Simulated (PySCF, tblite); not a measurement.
# C₈H₁₁+: Lewis adducts, part 3 of 4

tblite 0.8.0 and PySCF 2.14.0. Atoms count from 0.

## 15. Harmonic vibrations with GFN2-xTB

Job settings and geometry (Å):

```
{"job": {"kind": "ir", "xc": "GFN2-xTB", "basis": "xTB"}, "charge": 0, "multiplicity": 1}
C      2.481498    -0.454799    -0.360253
C      1.703214     0.391147     0.651049
C      0.238206     0.386186     0.334045
C     -0.365139     1.377670    -0.326070
C     -1.776678     1.316743    -0.648302
C     -2.441194     0.167304    -0.549144
C     -1.735428    -1.084204    -0.121546
C     -0.581011    -0.779149     0.837089
H      3.543170    -0.447702    -0.124197
H      2.133305    -1.485089    -0.349038
H      2.345778    -0.059533    -1.364305
H      1.866215    -0.012472     1.653388
H      2.084716     1.413926     0.627286
H      0.188583     2.250153    -0.643659
H     -2.260031     2.220776    -0.988869
H     -3.484284     0.087727    -0.817574
H     -1.347448    -1.582543    -1.019210
H     -2.434795    -1.774156     0.355104
H      0.055755    -1.665866     0.919670
C     -1.113789    -0.440005     2.235000
H     -1.782398     0.415565     2.178138
H     -1.662457    -1.283644     2.649356
H     -0.297083    -0.195060     2.910113
```

Output:

```text
mode    cm-1     km/mol
  1      66.1      0.01
  2      96.2      0.24
  3     149.2      0.38
  4     192.2      0.04
  5     212.9      0.09
  6     215.6      0.12
  7     274.0      0.71
  8     331.9      0.38
  9     366.4      0.10
 10     454.4      1.21
 11     472.1      0.09
 12     553.0      1.56
 13     627.5      0.33
 14     724.8      9.50
 15     765.1     14.16
 16     817.1      1.92
 17     836.8      6.35
 18     867.1      2.40
 19     894.7      0.09
 20     912.8      0.24
 21     944.0      0.48
 22    1002.0      5.37
 23    1002.4      7.71
 24    1038.2      3.09
 25    1053.9      4.44
 26    1074.5      6.10
 27    1090.0      4.09
 28    1099.0      0.13
 29    1144.3      0.09
 30    1168.5      1.21
 31    1187.5      0.86
 32    1206.2      3.57
 33    1237.4      0.53
 34    1278.6      0.35
 35    1301.8      2.86
 36    1315.0      1.00
 37    1324.4      0.68
 38    1358.0      1.27
 39    1364.4      5.88
 40    1404.6      1.29
 41    1409.0      2.00
 42    1464.4      1.42
 43    1483.3      0.74
 44    1498.9      1.21
 45    1500.4      3.81
 46    1501.7      1.06
 47    1505.5      1.93
 48    1651.4     11.76
 49    1703.1      6.24
 50    2902.6     41.72
 51    2931.4     49.15
 52    2963.7     35.94
 53    2974.6     41.51
 54    2979.8     37.17
 55    3021.1     44.92
 56    3031.0     57.35
 57    3033.8     13.78
 58    3034.8     64.93
 59    3040.2     25.79
 60    3043.4     26.10
 61    3063.9     17.56
 62    3069.3     68.87
 63    3084.2     90.88
ZPE 534.229  H(298)-E 562.043  G(298)-E 445.292 kJ/mol  S 391.58 J/(mol K)
```

Which atoms move in the most intense modes:

| cm⁻¹ | km/mol | atoms |
| --- | --- | --- |
| 2903 | 41.7 | H16 89 % |
| 2931 | 49.1 | H18 91 % |
| 2975 | 41.5 | H17 90 % |
| 3021 | 44.9 | H21 88 % |
| 3031 | 57.4 | H8 76 %, H9 14 % |
| 3035 | 64.9 | H22 33 %, H9 33 %, H10 16 % |
| 3069 | 68.9 | H15 49 %, H13 26 %, H14 17 % |
| 3084 | 90.9 | H14 51 %, H15 35 % |

## 16. Relaxing the molecule at PBE0-D3(BJ)/def2-SVP

This step treats C9H14, `CCC1=CC=CC[C@@H]1C`.

Settings changed since step 15:

```diff
@@ -1,2 +1,2 @@
-{"job": {"kind": "ir", "xc": "GFN2-xTB", "basis": "xTB"}, "charge": 0, "multiplicity": 1}
+{"job": {"xc": "PBE0", "basis": "def2-SVP", "d3": "d3bj", "grid": 1, "kind": "geom"}, "charge": 0, "multiplicity": 1}
 C      2.481498    -0.454799    -0.360253
```

Output:

```text
step   0  E = -350.70515404  max force = 0.012357
step   1  E = -350.70769195  max force = 0.002535
step   2  E = -350.70778212  max force = 0.000371
step   3  E = -350.70782050  max force = 0.000490
step   4  E = -350.70782497  max force = 0.000239
optimisation converged
```

It took 80 s on 1 thread of Arm Neoverse V2, shared host; peak memory 0.92 GiB.

Along the way:

| step | energy from step 0 (eV) | largest force component (eV/Å) |
| --- | --- | --- |
| 0 | 0.0000 | 0.6354 |
| 1 | -0.0691 | 0.1304 |
| 2 | -0.0715 | 0.0191 |
| 3 | -0.0726 | 0.0252 |
| 4 | -0.0727 | 0.0123 |

Close pairs (by a distance rule), those that changed most:

| bond | before (Å) | after (Å) | change (Å) |
| --- | --- | --- | --- |
| C5–H15 | 1.080 | 1.094 | +0.014 |
| C0–H9 | 1.088 | 1.101 | +0.014 |
| C3–H13 | 1.081 | 1.095 | +0.014 |
| C19–H20 | 1.087 | 1.101 | +0.013 |
| C19–H21 | 1.088 | 1.102 | +0.013 |
| C4–H14 | 1.080 | 1.093 | +0.013 |
| C2–C3 | 1.335 | 1.348 | +0.013 |
| C0–H8 | 1.088 | 1.101 | +0.013 |

The end geometry stands in the next job.

| at the end point | value |
| --- | --- |
| point group (found at 0.08 Å tolerance) | C1 |
| rotational constants (GHz, main isotopes) | 2.454, 1.275, 1.076 |
| dipole moment (D) | 0.61 |

## 17. Single point (C₉H₁₄): wB97X-D3(BJ)/ma-def2-SVP

Geometry: PBE0-D3(BJ)/def2-SVP.

Job settings and geometry (Å):

```
{"job": {"kind": "sp", "xc": "wB97X", "basis": "ma-def2-SVP", "d3": "d3bj", "grid": 2}, "charge": 0, "multiplicity": 1}
C      2.512719    -0.525095    -0.246762
C      1.696122     0.432100     0.620448
C      0.232002     0.413022     0.299511
C     -0.394780     1.421977    -0.338684
C     -1.820304     1.359336    -0.645287
C     -2.485744     0.194757    -0.558733
C     -1.750310    -1.054313    -0.170494
C     -0.590101    -0.766105     0.785316
H      3.574827    -0.516160     0.042314
H      2.153085    -1.561809    -0.155003
H      2.444735    -0.244013    -1.308575
H      1.836918     0.163522     1.683328
H      2.084706     1.456463     0.504306
H      0.166870     2.315769    -0.628119
H     -2.330027     2.269386    -0.973172
H     -3.545788     0.135241    -0.821077
H     -1.359370    -1.528078    -1.093257
H     -2.433010    -1.791657     0.282047
H      0.055590    -1.659732     0.816379
C     -1.078027    -0.490314     2.211018
H     -1.765634     0.369077     2.224232
H     -1.609950    -1.363878     2.620446
H     -0.237747    -0.262077     2.883934
```

Output:

```text
coarse grid: 18456 points
cycle   1  E = -351.2545062270  dE =  1.507e+00  |g| = 2.695e-01  |ddm| = 1.012e+01
cycle   2  E = -351.2793078249  dE = -2.480e-02  |g| = 1.083e-01  |ddm| = 1.603e+00
cycle   3  E = -351.2820644980  dE = -2.757e-03  |g| = 5.387e-02  |ddm| = 5.534e-01
cycle   4  E = -351.2828547865  dE = -7.903e-04  |g| = 1.435e-02  |ddm| = 2.164e-01
cycle   5  E = -351.2829095201  dE = -5.473e-05  |g| = 3.135e-03  |ddm| = 4.212e-02
cycle   6  E = -351.2829152348  dE = -5.715e-06  |g| = 8.439e-04  |ddm| = 2.209e-02
final grid: 176080 points
cycle   7  E = -351.3250569991  dE = -2.642e-05  |g| = 2.664e-03  |ddm| = 1.491e-01
cycle   8  E = -351.3250582313  dE = -1.232e-06  |g| = 1.865e-03  |ddm| = 2.809e-02
cycle   9  E = -351.3250591137  dE = -8.824e-07  |g| = 2.590e-04  |ddm| = 5.916e-03
cycle  10  E = -351.3250591332  dE = -1.955e-08  |g| = 1.765e-04  |ddm| = 2.362e-03
cycle  11  E = -351.3250591421  dE = -8.843e-09  |g| = 2.689e-05  |ddm| = 5.661e-04
converged SCF energy = -351.3250591421
```

It took 17 s on 1 thread of Arm Neoverse V2, shared host; peak memory 1.1 GiB.

## 18. Single point (CH₃−): wB97X-D3(BJ)/ma-def2-SVP

Geometry: PBE0-D3(BJ)/def2-SVP.

Job settings and geometry (Å):

```
{"job": {"kind": "sp", "xc": "wB97X", "basis": "ma-def2-SVP", "d3": "d3bj", "grid": 2}, "charge": -1, "multiplicity": 1}
C      0.012388     0.009096     0.389627
H      0.983553     0.201593    -0.166310
H     -0.313105    -0.950109    -0.123410
H     -0.662452     0.749003    -0.145526
```

Output:

```text
coarse grid: 2952 points
cycle   1  E = -39.7510871088  dE = -2.103e-01  |g| = 4.245e-01  |ddm| = 1.539e+00
cycle   2  E = -39.7717035450  dE = -2.062e-02  |g| = 4.161e-01  |ddm| = 9.706e-01
cycle   3  E = -39.8219559264  dE = -5.025e-02  |g| = 2.219e-02  |ddm| = 3.710e-01
cycle   4  E = -39.8223107522  dE = -3.548e-04  |g| = 9.835e-03  |ddm| = 6.407e-02
cycle   5  E = -39.8223954692  dE = -8.472e-05  |g| = 2.098e-03  |ddm| = 3.953e-02
cycle   6  E = -39.8224036655  dE = -8.196e-06  |g| = 5.834e-04  |ddm| = 1.421e-02
final grid: 27328 points
cycle   7  E = -39.8270755184  dE = -1.945e-06  |g| = 9.798e-04  |ddm| = 5.602e-03
cycle   8  E = -39.8270758402  dE = -3.217e-07  |g| = 8.945e-04  |ddm| = 3.042e-03
cycle   9  E = -39.8270761074  dE = -2.672e-07  |g| = 1.568e-04  |ddm| = 9.867e-04
cycle  10  E = -39.8270761905  dE = -8.310e-08  |g| = 5.301e-05  |ddm| = 1.791e-03
cycle  11  E = -39.8270762013  dE = -1.079e-08  |g| = 5.470e-06  |ddm| = 8.379e-04
cycle  12  E = -39.8270762013  dE = -4.368e-11  |g| = 7.863e-07  |ddm| = 4.760e-05
converged SCF energy = -39.8270762013
```

Wall time 0.21 s (1 thread of Arm Neoverse V2, shared host).

## 19. Relaxing the molecule with GFN2-xTB

This step treats C10H14N+, `CC#[N+][C@@H]1CC=CC=C1CC`.

Job settings and geometry (Å):

```
{"job": {"kind": "relax", "xc": "GFN2-xTB", "basis": "xTB"}, "charge": 1, "multiplicity": 1}
C      2.659800    -0.066200    -0.436200
C      1.686600     0.228300     0.712700
C      0.271900     0.119100     0.333400
C     -0.366400     1.207200    -0.389700
C     -1.703300     1.175800    -0.803500
C     -2.484100     0.072400    -0.582100
C     -1.912200    -1.065900     0.125000
C     -0.509400    -0.977400     0.577600
H      3.697500     0.027100    -0.105900
H      2.492900    -1.079900    -0.820300
H      2.482000     0.643500    -1.267400
H      1.878300    -0.494500     1.556600
H      1.875900     1.228100     1.159200
H      0.242800     2.086100    -0.577700
H     -2.111500     2.063300    -1.340900
H     -3.521500     0.031600    -0.882200
H     -2.050500    -1.985000    -0.476600
H     -2.569800    -1.348300     0.995300
H     -0.101700    -1.836900     1.117400
N      0.083300    -1.438500    -0.732100
C      0.521500    -1.776800    -1.740800
C      1.097400    -2.221500    -3.008900
H      2.109500    -2.643000    -2.823000
H      0.444600    -3.003100    -3.477700
H      1.194900    -1.367100    -3.695300
```

Output:

```text
step      E/eV     max force
  0    -841.22083    8.529
  1    -842.29941    4.165
  2    -842.52507    8.195
  3    -842.80169    3.144
  4    -842.95206    1.437
  5    -843.02710    0.736
  6    -843.12202    1.191
  7    -843.17420    0.811
  8    -843.21789    0.475
  9    -843.25018    0.437
 10    -843.28109    0.475
 11    -843.30703    0.376
 12    -843.32889    0.338
 13    -843.34519    0.357
 14    -843.36039    0.280
 15    -843.37896    0.322
 16    -843.39746    0.266
 17    -843.41062    0.238
 18    -843.41966    0.249
 19    -843.42760    0.224
 20    -843.43647    0.219
 21    -843.44451    0.189
 22    -843.44942    0.136
 23    -843.45260    0.122
 24    -843.45595    0.141
 25    -843.45973    0.141
 26    -843.46341    0.136
 27    -843.46671    0.137
 28    -843.47018    0.138
 29    -843.47430    0.154
 30    -843.47876    0.143
 31    -843.48285    0.158
 32    -843.48662    0.133
 33    -843.49064    0.132
 34    -843.49467    0.130
 35    -843.49778    0.126
 36    -843.49983    0.092
 37    -843.50147    0.084
 38    -843.50299    0.079
 39    -843.50441    0.076
 40    -843.50563    0.069
 41    -843.50667    0.069
 42    -843.50772    0.083
 43    -843.50884    0.078
 44    -843.50989    0.058
 45    -843.51069    0.050
 46    -843.51126    0.052
 47    -843.51182    0.050
 48    -843.51252    0.069
 49    -843.51339    0.080
 50    -843.51436    0.073
 51    -843.51521    0.077
 52    -843.51580    0.054
 53    -843.51620    0.048
 54    -843.51657    0.047
 55    -843.51698    0.059
 56    -843.51742    0.064
 57    -843.51788    0.060
 58    -843.51839    0.066
 59    -843.51904    0.061
 60    -843.51994    0.098
 61    -843.52122    0.118
 62    -843.52282    0.095
 63    -843.52446    0.094
 64    -843.52590    0.087
 65    -843.52721    0.086
 66    -843.52872    0.095
 67    -843.53046    0.107
 68    -843.53195    0.086
 69    -843.53299    0.057
 70    -843.53390    0.069
 71    -843.53495    0.079
 72    -843.53613    0.089
 73    -843.53728    0.090
 74    -843.53829    0.074
 75    -843.53932    0.083
 76    -843.54042    0.134
 77    -843.54159    0.110
 78    -843.54245    0.064
 79    -843.54296    0.039
 80    -843.54320    0.035
 81    -843.54348    0.036
 82    -843.54367    0.030
 83    -843.54384    0.029
 84    -843.54397    0.029
 85    -843.54410    0.028
 86    -843.54424    0.025
 87    -843.54444    0.034
 88    -843.54471    0.055
 89    -843.54501    0.049
 90    -843.54528    0.034
 91    -843.54551    0.035
 92    -843.54576    0.038
 93    -843.54605    0.058
 94    -843.54635    0.043
 95    -843.54664    0.034
 96    -843.54691    0.035
 97    -843.54722    0.057
 98    -843.54756    0.074
 99    -843.54791    0.050
100    -843.54829    0.047
101    -843.54869    0.068
102    -843.54913    0.063
103    -843.54954    0.053
104    -843.54992    0.045
105    -843.55023    0.128
106    -843.55058    0.051
107    -843.55094    0.065
108    -843.55129    0.029
109    -843.55150    0.033
110    -843.55177    0.054
111    -843.55200    0.053
112    -843.55217    0.026
113    -843.55226    0.017
114    -843.55233    0.018
115    -843.55241    0.023
116    -843.55252    0.022
117    -843.55265    0.024
118    -843.55279    0.026
119    -843.55294    0.030
120    -843.55312    0.031
121    -843.55336    0.027
122    -843.55362    0.038
123    -843.55385    0.028
124    -843.55404    0.030
125    -843.55421    0.030
126    -843.55443    0.035
127    -843.55466    0.045
128    -843.55485    0.035
129    -843.55498    0.030
130    -843.55512    0.031
131    -843.55530    0.044
132    -843.55552    0.050
133    -843.55573    0.034
134    -843.55589    0.025
135    -843.55600    0.029
136    -843.55611    0.029
137    -843.55620    0.021
138    -843.55629    0.017
139    -843.55636    0.018
140    -843.55640    0.021
141    -843.55643    0.015
142    -843.55645    0.010
143    -843.55648    0.009
```

Step by step: (not every step is listed)

| step | energy from step 0 (eV) | largest force (eV/Å) |
| --- | --- | --- |
| 0 | 0.0000 | 8.5292 |
| 1 | -1.0786 | 4.1647 |
| 2 | -1.3042 | 8.1946 |
| 3 | -1.5809 | 3.1435 |
| 4 | -1.7312 | 1.4372 |
| 5 | -1.8063 | 0.7363 |
| 6 | -1.9012 | 1.1908 |
| 7 | -1.9534 | 0.8114 |
| 8 | -1.9971 | 0.4750 |
| 21 | -2.2237 | 0.1888 |
| 34 | -2.2738 | 0.1304 |
| 47 | -2.2910 | 0.0496 |
| 60 | -2.2991 | 0.0976 |
| 73 | -2.3165 | 0.0898 |
| 86 | -2.3234 | 0.0255 |
| 99 | -2.3271 | 0.0501 |
| 112 | -2.3313 | 0.0260 |
| 125 | -2.3334 | 0.0302 |
| 138 | -2.3355 | 0.0175 |
| 139 | -2.3355 | 0.0177 |
| 140 | -2.3356 | 0.0207 |
| 141 | -2.3356 | 0.0150 |
| 142 | -2.3356 | 0.0102 |
| 143 | -2.3356 | 0.0090 |

Distances of close pairs at the start and the end, largest changes first:

| bond | before (Å) | after (Å) | change (Å) |
| --- | --- | --- | --- |
| C2–C7 | 1.368 | 1.524 | +0.156 |
| C2–C3 | 1.454 | 1.337 | -0.117 |
| C7–N19 | 1.510 | 1.401 | -0.109 |
| C6–C7 | 1.477 | 1.534 | +0.058 |
| C20–C21 | 1.462 | 1.405 | -0.057 |
| C3–C4 | 1.400 | 1.448 | +0.048 |
| C5–C6 | 1.457 | 1.499 | +0.042 |
| C4–H14 | 1.115 | 1.078 | -0.037 |

The next job starts from the end point, and lists it.

## 20. Harmonic vibrations with GFN2-xTB

Job settings and geometry (Å):

```
{"job": {"kind": "ir", "xc": "GFN2-xTB", "basis": "xTB"}, "charge": 1, "multiplicity": 1}
C      2.780282    -0.125880     0.095678
C      1.641533     0.516730     0.891993
C      0.310853     0.326050     0.239268
C     -0.406720     1.291516    -0.344480
C     -1.697810     1.038839    -0.949971
C     -2.355696    -0.092054    -0.693948
C     -1.762980    -1.128293     0.212552
C     -0.229571    -1.097453     0.172769
H      3.728797     0.090792     0.577641
H      2.671805    -1.207697     0.041234
H      2.812120     0.277321    -0.914223
H      1.621573     0.085733     1.896239
H      1.834599     1.584487     0.990548
H     -0.049031     2.309246    -0.335722
H     -2.127795     1.812265    -1.565010
H     -3.348279    -0.274644    -1.071497
H     -2.127436    -2.126768    -0.033341
H     -2.071486    -0.911391     1.240561
H      0.193173    -1.717977     0.968941
N      0.205016    -1.649016    -1.039302
C      0.439661    -1.922187    -2.133478
C      0.771251    -2.300643    -3.445321
H      1.755199    -2.774714    -3.464892
H      0.031406    -3.006854    -3.828764
H      0.787830    -1.419071    -4.090571
```

Output:

```text
mode    cm-1     km/mol
  1     -39.8      0.00
  2      50.3      2.96
  3      58.6      1.96
  4      72.9      4.99
  5     119.3      1.44
  6     175.1      3.86
  7     227.7      0.47
  8     232.4      2.19
  9     264.1      0.59
 10     301.0      0.32
 11     340.1      1.60
 12     345.7      1.51
 13     391.5      0.79
 14     454.8      1.30
 15     498.5      0.72
 16     565.3      0.87
 17     593.8      5.12
 18     717.3     11.71
 19     765.4     28.65
 20     781.9     11.44
 21     817.3      7.54
 22     864.4      1.61
 23     890.2     13.37
 24     908.7      2.30
 25     946.9     18.53
 26     960.1     23.06
 27     965.2     12.27
 28     968.5     12.10
 29     996.5     14.67
 30    1025.5      1.46
 31    1073.1      1.54
 32    1079.9      9.08
 33    1098.3     18.50
 34    1123.8     44.94
 35    1146.3     13.53
 36    1161.9      0.68
 37    1179.3     15.16
 38    1222.1      1.80
 39    1228.5      3.70
 40    1236.1      9.71
 41    1279.1      1.25
 42    1306.1     10.50
 43    1316.0      2.46
 44    1345.2     34.09
 45    1345.4     21.26
 46    1346.3     35.18
 47    1349.9    131.81
 48    1413.9      1.22
 49    1429.2     22.08
 50    1470.1      5.61
 51    1497.3      5.21
 52    1503.0      9.32
 53    1630.7      6.40
 54    1686.1      5.51
 55    2404.5    107.33
 56    2939.9      0.03
 57    2952.2      1.06
 58    2968.0     12.64
 59    2984.6     14.90
 60    2986.7     15.20
 61    2996.0     38.39
 62    2998.9     10.10
 63    3014.4      1.73
 64    3027.6     49.51
 65    3037.2     25.77
 66    3065.2     10.50
 67    3102.2      4.41
 68    3108.2      2.94
 69    3120.5     10.32
ZPE 553.349  H(298)-E 588.129  G(298)-E 455.677 kJ/mol  S 444.25 J/(mol K)
```

Which atoms move in the most intense modes:

| cm⁻¹ | km/mol | atoms |
| --- | --- | --- |
| 765 | 28.6 | H15 13 %, C4 12 %, C6 12 % |
| 1124 | 44.9 | H16 17 %, N19 13 % |
| 1345 | 34.1 | H22 44 %, H24 39 % |
| 1346 | 35.2 | H23 41 %, H22 20 %, H24 20 % |
| 1350 | 131.8 | H23 29 %, H24 28 %, C21 25 %, H22 12 % |
| 2404 | 107.3 | C20 57 %, N19 41 % |
| 2996 | 38.4 | H23 43 %, H22 34 %, H24 20 % |
| 3028 | 49.5 | H9 62 %, H12 30 % |

[end of part 3 of 4]
